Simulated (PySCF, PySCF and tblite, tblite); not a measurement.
# C5H6N2O: telling isomers apart by computed NMR, part 2 of 3

PySCF and tblite. Atoms count from 0. The steps go on from the part before.

## 8. Single-point energy, isomer B, conformer 1: B3LYP/def2-SVP in dimethylsulfoxide

What the job is given:

```
{"job": {"xc": "B3LYP", "basis": "def2-SVP", "solvent": "dimethylsulfoxide", "kind": "sp"}, "charge": 0, "multiplicity": 1}
C      2.233335     0.458577    -0.050884
O      1.380206    -0.645268    -0.264671
C      0.054242    -0.466871    -0.122586
C     -0.591652     0.713649     0.219567
C     -1.980669     0.661190     0.309198
N     -2.686022    -0.428570     0.090150
N     -2.081355    -1.536886    -0.231370
C     -0.777635    -1.584674    -0.340427
H      3.242729     0.087001    -0.216064
H      2.147149     0.835436     0.972724
H      2.022643     1.266707    -0.757822
H     -0.064868     1.635433     0.410547
H     -2.552346     1.540831     0.570327
H     -0.346434    -2.537027    -0.610854
```

Log:

```text
coarse grid: 12360 points
cycle   1  E = -378.4223729918  dE =  1.384e+00  |g| = 5.199e-01  |ddm| = 4.390e+00
cycle   2  E = -378.3727268478  dE =  4.965e-02  |g| = 7.406e-01  |ddm| = 1.133e+00
cycle   3  E = -378.4728287077  dE = -1.001e-01  |g| = 1.085e-01  |ddm| = 6.682e-01
cycle   4  E = -378.4750076256  dE = -2.179e-03  |g| = 3.603e-02  |ddm| = 1.174e-01
cycle   5  E = -378.4753013438  dE = -2.937e-04  |g| = 1.021e-02  |ddm| = 3.984e-02
cycle   6  E = -378.4753236508  dE = -2.231e-05  |g| = 3.903e-03  |ddm| = 1.356e-02
cycle   7  E = -378.4753272975  dE = -3.647e-06  |g| = 1.001e-03  |ddm| = 4.521e-03
final grid: 121464 points
cycle   8  E = -378.5449308140  dE = -4.367e-05  |g| = 5.199e-03  |ddm| = 4.022e-02
cycle   9  E = -378.5449261003  dE =  4.714e-06  |g| = 7.253e-03  |ddm| = 1.072e-02
cycle  10  E = -378.5449369230  dE = -1.082e-05  |g| = 1.124e-03  |ddm| = 6.379e-03
cycle  11  E = -378.5449371949  dE = -2.719e-07  |g| = 1.764e-04  |ddm| = 1.230e-03
cycle  12  E = -378.5449371995  dE = -4.617e-09  |g| = 1.107e-04  |ddm| = 2.898e-04
cycle  13  E = -378.5449372024  dE = -2.883e-09  |g| = 3.005e-05  |ddm| = 1.291e-04
cycle  14  E = -378.5449372026  dE = -2.008e-10  |g| = 6.848e-06  |ddm| = 3.022e-05
converged SCF energy = -378.5449372026
```

Wall time 7.3 s (1 thread of Arm Neoverse V1, shared host).

Key values: HOMO -6.39 eV, LUMO -1.12 eV; dipole 7.23 D.

## 9. Shieldings, isomer B, conformer 2: wB97X-D/pcSseg-1 in dimethylsulfoxide

What the job is given:

```
{"job": {"xc": "wB97X-D", "basis": "pcSseg-1", "solvent": "dimethylsulfoxide", "kind": "nmr", "pop": false}, "charge": 0, "multiplicity": 1}
C      2.331281     0.116254     0.298643
O      1.245983    -0.775554     0.162919
C      0.009132    -0.266726     0.000256
C     -1.054948    -1.157912    -0.128992
C     -2.319200    -0.614466    -0.294843
N     -2.547249     0.687460    -0.333982
N     -1.560173     1.518133    -0.214393
C     -0.323484     1.095618    -0.053339
H      3.212225    -0.511981     0.417521
H      2.216489     0.752617     1.180975
H      2.447685     0.741560    -0.591342
H     -0.881537    -2.221612    -0.098537
H     -3.191779    -1.243076    -0.401508
H      0.414898     1.879214     0.034457
```

Log:

```text
coarse grid: 12360 points
cycle   1  E = -378.5230636415  dE =  1.765e+00  |g| = 5.693e-01  |ddm| = 3.595e+00
cycle   2  E = -378.5293991454  dE = -6.336e-03  |g| = 5.957e-01  |ddm| = 8.700e-01
cycle   3  E = -378.5890234484  dE = -5.962e-02  |g| = 7.132e-02  |ddm| = 3.957e-01
cycle   4  E = -378.5900039845  dE = -9.805e-04  |g| = 2.127e-02  |ddm| = 8.900e-02
cycle   5  E = -378.5901116449  dE = -1.077e-04  |g| = 7.862e-03  |ddm| = 3.285e-02
cycle   6  E = -378.5901283477  dE = -1.670e-05  |g| = 1.595e-03  |ddm| = 1.193e-02
cycle   7  E = -378.5901293718  dE = -1.024e-06  |g| = 1.003e-03  |ddm| = 3.397e-03
final grid: 121464 points
cycle   8  E = -378.6479898997  dE = -1.522e-04  |g| = 4.006e-03  |ddm| = 4.319e-02
cycle   9  E = -378.6479918909  dE = -1.991e-06  |g| = 3.544e-03  |ddm| = 7.391e-03
cycle  10  E = -378.6479943017  dE = -2.411e-06  |g| = 6.978e-04  |ddm| = 2.966e-03
cycle  11  E = -378.6479944168  dE = -1.151e-07  |g| = 2.737e-04  |ddm| = 1.095e-03
cycle  12  E = -378.6479944364  dE = -1.963e-08  |g| = 4.763e-05  |ddm| = 3.671e-04
cycle  13  E = -378.6479944377  dE = -1.267e-09  |g| = 2.320e-05  |ddm| = 1.331e-04
cycle  14  E = -378.6479944380  dE = -2.760e-10  |g| = 6.921e-06  |ddm| = 5.435e-05
converged SCF energy = -378.6479944380

GIAO shielding tensors (ppm)
atom      isotropic    diamagn.    paramagn.     s11        s22        s33       span
  0 C      129.570     245.791    -116.221    100.487    108.774    179.450     78.963
  1 O      233.896     399.375    -165.479    147.407    255.604    298.676    151.269
  2 C       19.051     255.820    -236.769    -72.126      2.721    126.557    198.683
  3 C       63.723     254.750    -191.026    -35.742     54.300    172.611    208.353
  4 C       28.647     249.998    -221.351    -98.065     36.786    147.221    245.286
  5 N     -144.330     326.505    -470.835   -503.787   -186.328    257.124    760.911
  6 N     -176.721     325.279    -502.000   -566.606   -210.615    247.059    813.665
  7 C       43.003     254.210    -211.207    -70.264     45.715    153.559    223.823
  8 H       27.278      27.834      -0.556     22.974     25.964     32.894      9.920
  9 H       27.651      29.496      -1.845     24.421     25.212     33.320      8.899
 10 H       27.644      29.483      -1.838     24.406     25.212     33.316      8.910
 11 H       24.229      31.430      -7.200     20.828     22.923     28.938      8.110
 12 H       22.382      28.015      -5.633     19.509     20.359     27.278      7.768
 13 H       22.487      31.822      -9.335     19.053     19.400     29.009      9.956
```

Run time: 22 s. Hardware: 1 thread of Arm Neoverse V1, shared host.

This run: HOMO -8.98 eV, LUMO 0.47 eV; dipole 5.93 D.

## 10. Single-point energy, isomer B, conformer 2: B3LYP/def2-SVP in dimethylsulfoxide

Changed since step 9:

```diff
@@ -1,2 +1,2 @@
-{"job": {"xc": "wB97X-D", "basis": "pcSseg-1", "solvent": "dimethylsulfoxide", "kind": "nmr", "pop": false}, "charge": 0, "multiplicity": 1}
+{"job": {"xc": "B3LYP", "basis": "def2-SVP", "solvent": "dimethylsulfoxide", "kind": "sp"}, "charge": 0, "multiplicity": 1}
 C      2.331281     0.116254     0.298643
```

Log:

```text
coarse grid: 12360 points
cycle   1  E = -378.4205743651  dE =  1.386e+00  |g| = 5.241e-01  |ddm| = 4.397e+00
cycle   2  E = -378.3668249273  dE =  5.375e-02  |g| = 7.563e-01  |ddm| = 1.128e+00
cycle   3  E = -378.4720184522  dE = -1.052e-01  |g| = 1.068e-01  |ddm| = 6.645e-01
cycle   4  E = -378.4741556204  dE = -2.137e-03  |g| = 3.432e-02  |ddm| = 1.159e-01
cycle   5  E = -378.4744199172  dE = -2.643e-04  |g| = 9.342e-03  |ddm| = 3.669e-02
cycle   6  E = -378.4744382520  dE = -1.833e-05  |g| = 3.405e-03  |ddm| = 1.172e-02
cycle   7  E = -378.4744409336  dE = -2.682e-06  |g| = 1.054e-03  |ddm| = 4.089e-03
final grid: 121464 points
cycle   8  E = -378.5436795421  dE = -4.179e-05  |g| = 5.209e-03  |ddm| = 3.669e-02
cycle   9  E = -378.5436758459  dE =  3.696e-06  |g| = 6.881e-03  |ddm| = 1.034e-02
cycle  10  E = -378.5436857795  dE = -9.934e-06  |g| = 1.155e-03  |ddm| = 5.898e-03
cycle  11  E = -378.5436860577  dE = -2.783e-07  |g| = 1.422e-04  |ddm| = 1.154e-03
cycle  12  E = -378.5436860614  dE = -3.641e-09  |g| = 7.137e-05  |ddm| = 2.055e-04
cycle  13  E = -378.5436860626  dE = -1.170e-09  |g| = 2.211e-05  |ddm| = 9.005e-05
cycle  14  E = -378.5436860627  dE = -1.029e-10  |g| = 8.069e-06  |ddm| = 2.592e-05
converged SCF energy = -378.5436860627
```

It took 7.5 s on 1 thread of Arm Neoverse V1, shared host.

In short: HOMO -6.37 eV, LUMO -1.25 eV; dipole 5.64 D.

## 11. The ensemble, isomer B: properties at wB97X-D/pcSseg-1 in dimethylsulfoxide

What the job is given:

```
{"job": {"study": "conf", "smiles": "COc1ccnnc1", "search": {"seed": 2702, "n_embed": 60, "ff_keep": 14, "window": 2.5, "nmax": 6, "temps": [250, 298.15, 350], "t_ref": 298.15, "order": 0.001}, "level": {"nmr": {"xc": "wB97X-D", "basis": "pcSseg-1", "solvent": "dimethylsulfoxide"}, "sp": {"xc": "B3LYP", "basis": "def2-SVP", "solvent": "dimethylsulfoxide"}}, "kind": "conf"}, "charge": 0, "multiplicity": 1}
C      2.233335     0.458577    -0.050884
O      1.380206    -0.645268    -0.264671
C      0.054242    -0.466871    -0.122586
C     -0.591652     0.713649     0.219567
C     -1.980669     0.661190     0.309198
N     -2.686022    -0.428570     0.090150
N     -2.081355    -1.536886    -0.231370
C     -0.777635    -1.584674    -0.340427
H      3.242729     0.087001    -0.216064
H      2.147149     0.835436     0.972724
H      2.022643     1.266707    -0.757822
H     -0.064868     1.635433     0.410547
H     -2.552346     1.540831     0.570327
H     -0.346434    -2.537027    -0.610854
```

Log:

```text
conformer  sym    E(xTB)   E(DFT)   G(298.15 K)  weight  dipole/D
    1     Cs      0.000    0.000    0.000   0.7943    7.233
    2     Cs      0.048    0.793    0.800   0.2057    5.639

mean shielding (ppm) by class
class atoms           250 K   298.15 K      350 K
  0 C  0            129.908    129.891    129.877
  1 O  1            228.661    228.911    229.132
  2 C  2             18.386     18.418     18.446
  3 C  3             70.456     70.134     69.851
  4 C  4             27.924     27.959     27.989
  5 N  5           -136.184   -136.573   -136.916
  6 N  6           -168.156   -168.565   -168.926
  7 C  7             36.862     37.155     37.414
  8 H  8,9,10        27.575     27.572      27.57
  9 H  11             24.39     24.382     24.375
 10 H  12            22.402     22.401       22.4
 11 H  13            22.529     22.527     22.525
```

Wall time 61 s (1 thread of Arm Neoverse V1, shared host). This counts the runs that the step sums up.

The search (ETKDG and KDG, MMFF94s, GFN2-xTB) embedded 60 structures, kept 2 distinct ones after the force field and 2 after xTB; 2 were carried on (window 2.5 kcal/mol at the search's own energies). Energies: B3LYP/def2-SVP in dimethylsulfoxide with D3(BJ).

Conformer by conformer (298 K):

```csv
no.,group,mirror pair,ΔE xTB,ΔE DFT,ΔG,weight (%),μ (D),C0–O1–C2–C3 (°),"A, B, C (GHz)"
1,Cs,no,0.00,0.00,0.00,79.4,7.23,0,"5.53, 1.58, 1.24"
2,Cs,no,0.05,0.79,0.80,20.6,5.64,-180,"5.45, 1.60, 1.25"
```

Energies in kcal/mol. ΔG holds xTB vibrations and rotation, symmetry numbers and mirror pairs.

Weights (%) by temperature:

```csv
no.,250 K,298 K,350 K
1,83.4,79.4,75.9
2,16.6,20.6,24.1
```

Other ways of weighting, at the same temperature:

```csv
scheme,1,2,mean μ (D)
DFT free energy,79,21,6.91
"DFT energy, symmetry counted",79,21,6.90
DFT energy alone,79,21,6.90
"xTB energy, symmetry counted",52,48,6.47
xTB free energy,52,48,6.47
lowest conformer only,100,0,7.23
equal weights,50,50,6.44
conformers found from three starts alone,100,0,7.23
```

Shifts against references run at the same level (¹³C TMS 188.0, ¹H TMS 31.81 ppm of shielding), by class of atoms, at 298 K:

```csv
atoms,environment,no. 1,no. 2,average
C2,aromatic carbon bearing oxygen,169.7,168.9,169.6
C4,aromatic CH next to a ring nitrogen,160.2,159.4,160.0
C7,aromatic CH next to a ring nitrogen,152.4,145.0,150.8
C3,aromatic CH,116.2,124.3,117.9
C0,methyl carbon bonded to O,58.0,58.4,58.1
H12,hydrogen on an aromatic CH next to a ring nitrogen,9.40,9.42,9.41
H13,hydrogen on an aromatic CH next to a ring nitrogen,9.27,9.32,9.28
H11,hydrogen on an aromatic CH,7.38,7.58,7.42
"H8, H9, H10",hydrogen on a methyl carbon bonded to O,4.22,4.28,4.23
O1,ether oxygen,227.6 (σ),233.9 (σ),228.9 (σ)
N6,pyridine-type ring nitrogen,-166.5 (σ),-176.7 (σ),-168.6 (σ)
N5,pyridine-type ring nitrogen,-134.6 (σ),-144.3 (σ),-136.6 (σ)
```

Effective distances for nuclear Overhauser effects, ⟨r⁻⁶⟩^(−1/6) over all pairs of two classes (Å): H11···H12 2.50; H8···H11 2.67; H8···H13 3.27.

## 12. Shieldings, isomer B, conformer 1: KT3/pcSseg-1 in chloroform

What the job is given:

```
{"job": {"xc": "KT3", "basis": "pcSseg-1", "solvent": "chloroform", "kind": "nmr", "pop": false}, "charge": 0, "multiplicity": 1}
C      2.247442     0.457183    -0.052379
O      1.368175    -0.634757    -0.261171
C      0.037565    -0.463055    -0.120370
C     -0.601064     0.716183     0.220964
C     -1.988433     0.657440     0.308764
N     -2.704049    -0.429617     0.090172
N     -2.088456    -1.555155    -0.236266
C     -0.778663    -1.583575    -0.339858
H      3.255611     0.075412    -0.220433
H      2.169476     0.838416     0.972334
H      2.044384     1.270212    -0.758929
H     -0.073220     1.640998     0.412710
H     -2.556578     1.544192     0.572214
H     -0.332866    -2.534350    -0.609919
```

Log:

```text
coarse grid: 12360 points
cycle   1  E = -384.4791243447  dE =  1.240e+00  |g| = 6.079e-01  |ddm| = 3.662e+00
cycle   2  E = -384.3286299335  dE =  1.505e-01  |g| = 1.068e+00  |ddm| = 1.721e+00
cycle   3  E = -384.5420603763  dE = -2.134e-01  |g| = 2.176e-01  |ddm| = 1.177e+00
cycle   4  E = -384.5516609795  dE = -9.601e-03  |g| = 7.412e-02  |ddm| = 2.714e-01
cycle   5  E = -384.5526918246  dE = -1.031e-03  |g| = 3.512e-02  |ddm| = 8.624e-02
cycle   6  E = -384.5529886667  dE = -2.968e-04  |g| = 1.218e-02  |ddm| = 4.356e-02
cycle   7  E = -384.5530215253  dE = -3.286e-05  |g| = 4.215e-03  |ddm| = 1.419e-02
cycle   8  E = -384.5530257076  dE = -4.182e-06  |g| = 1.180e-03  |ddm| = 4.912e-03
final grid: 121464 points
cycle   9  E = -384.5667597104  dE = -2.641e-04  |g| = 1.685e-02  |ddm| = 1.041e-01
cycle  10  E = -384.5665810370  dE =  1.787e-04  |g| = 3.461e-02  |ddm| = 4.045e-02
cycle  11  E = -384.5668057243  dE = -2.247e-04  |g| = 4.061e-03  |ddm| = 3.113e-02
cycle  12  E = -384.5668095946  dE = -3.870e-06  |g| = 1.525e-03  |ddm| = 5.881e-03
cycle  13  E = -384.5668101260  dE = -5.314e-07  |g| = 4.359e-04  |ddm| = 1.580e-03
cycle  14  E = -384.5668101730  dE = -4.702e-08  |g| = 9.598e-05  |ddm| = 4.811e-04
cycle  15  E = -384.5668101745  dE = -1.490e-09  |g| = 5.648e-05  |ddm| = 1.479e-04
cycle  16  E = -384.5668101753  dE = -8.515e-10  |g| = 1.379e-05  |ddm| = 6.075e-05
converged SCF energy = -384.5668101753

GIAO shielding tensors (ppm)
atom      isotropic    diamagn.    paramagn.     s11        s22        s33       span
  0 C      128.788     246.101    -117.313     99.565    109.151    177.648     78.083
  1 O      204.849     397.844    -192.996     92.975    242.570    279.001    186.027
  2 C       31.766     256.827    -225.062    -45.533     18.411    122.420    167.953
  3 C       83.246     258.428    -175.182     -2.980     70.908    181.811    184.791
  4 C       40.612     249.433    -208.820    -70.600     52.414    140.024    210.624
  5 N     -113.967     323.581    -437.548   -420.648   -157.652    236.399    657.046
  6 N     -140.155     322.425    -462.579   -463.579   -176.623    219.737    683.316
  7 C       47.536     249.051    -201.515    -52.389     59.097    135.901    188.290
  8 H       27.253      27.858      -0.605     23.378     25.921     32.460      9.082
  9 H       27.705      30.061      -2.356     24.429     25.460     33.225      8.796
 10 H       27.703      30.051      -2.348     24.429     25.454     33.227      8.797
 11 H       24.922      34.155      -9.233     21.267     23.812     29.689      8.422
 12 H       22.762      29.020      -6.258     19.844     20.881     27.563      7.719
 13 H       22.821      29.948      -7.126     20.074     20.227     28.163      8.089
```

Wall time 16 s (1 thread of Arm Neoverse V1, shared host).

This run: HOMO -5.61 eV, LUMO -2.00 eV; dipole 6.90 D.

## 13. Single-point energy, isomer B, conformer 1: B3LYP/6-31+G* in chloroform

Changed since step 12:

```diff
@@ -1,2 +1,2 @@
-{"job": {"xc": "KT3", "basis": "pcSseg-1", "solvent": "chloroform", "kind": "nmr", "pop": false}, "charge": 0, "multiplicity": 1}
+{"job": {"xc": "B3LYP", "basis": "6-31+G*", "solvent": "chloroform", "kind": "sp"}, "charge": 0, "multiplicity": 1}
 C      2.247442     0.457183    -0.052379
```

Log:

```text
coarse grid: 12360 points
cycle   1  E = -378.8445757654  dE =  1.406e+00  |g| = 5.066e-01  |ddm| = 5.647e+00
cycle   2  E = -378.7936750001  dE =  5.090e-02  |g| = 7.402e-01  |ddm| = 4.157e+00
cycle   3  E = -378.8944489729  dE = -1.008e-01  |g| = 1.160e-01  |ddm| = 1.797e+00
cycle   4  E = -378.8969525504  dE = -2.504e-03  |g| = 3.847e-02  |ddm| = 4.418e-01
cycle   5  E = -378.8972861110  dE = -3.336e-04  |g| = 1.119e-02  |ddm| = 8.190e-02
cycle   6  E = -378.8973112644  dE = -2.515e-05  |g| = 5.336e-03  |ddm| = 2.781e-02
cycle   7  E = -378.8973183862  dE = -7.122e-06  |g| = 1.251e-03  |ddm| = 1.417e-02
final grid: 121464 points
cycle   8  E = -378.8326104868  dE = -3.022e-05  |g| = 5.496e-03  |ddm| = 1.634e-01
cycle   9  E = -378.8326072680  dE =  3.219e-06  |g| = 6.927e-03  |ddm| = 2.951e-02
cycle  10  E = -378.8326178753  dE = -1.061e-05  |g| = 1.311e-03  |ddm| = 1.316e-02
cycle  11  E = -378.8326182236  dE = -3.483e-07  |g| = 1.636e-04  |ddm| = 3.472e-03
cycle  12  E = -378.8326182286  dE = -4.984e-09  |g| = 6.285e-05  |ddm| = 7.903e-04
cycle  13  E = -378.8326182294  dE = -8.567e-10  |g| = 2.538e-05  |ddm| = 2.513e-04
converged SCF energy = -378.8326182294
```

Wall time 8.6 s (1 thread of Arm Neoverse V1, shared host).

This run: HOMO -6.79 eV, LUMO -1.36 eV; dipole 7.38 D.

(Part 2 of 3 ends here.)
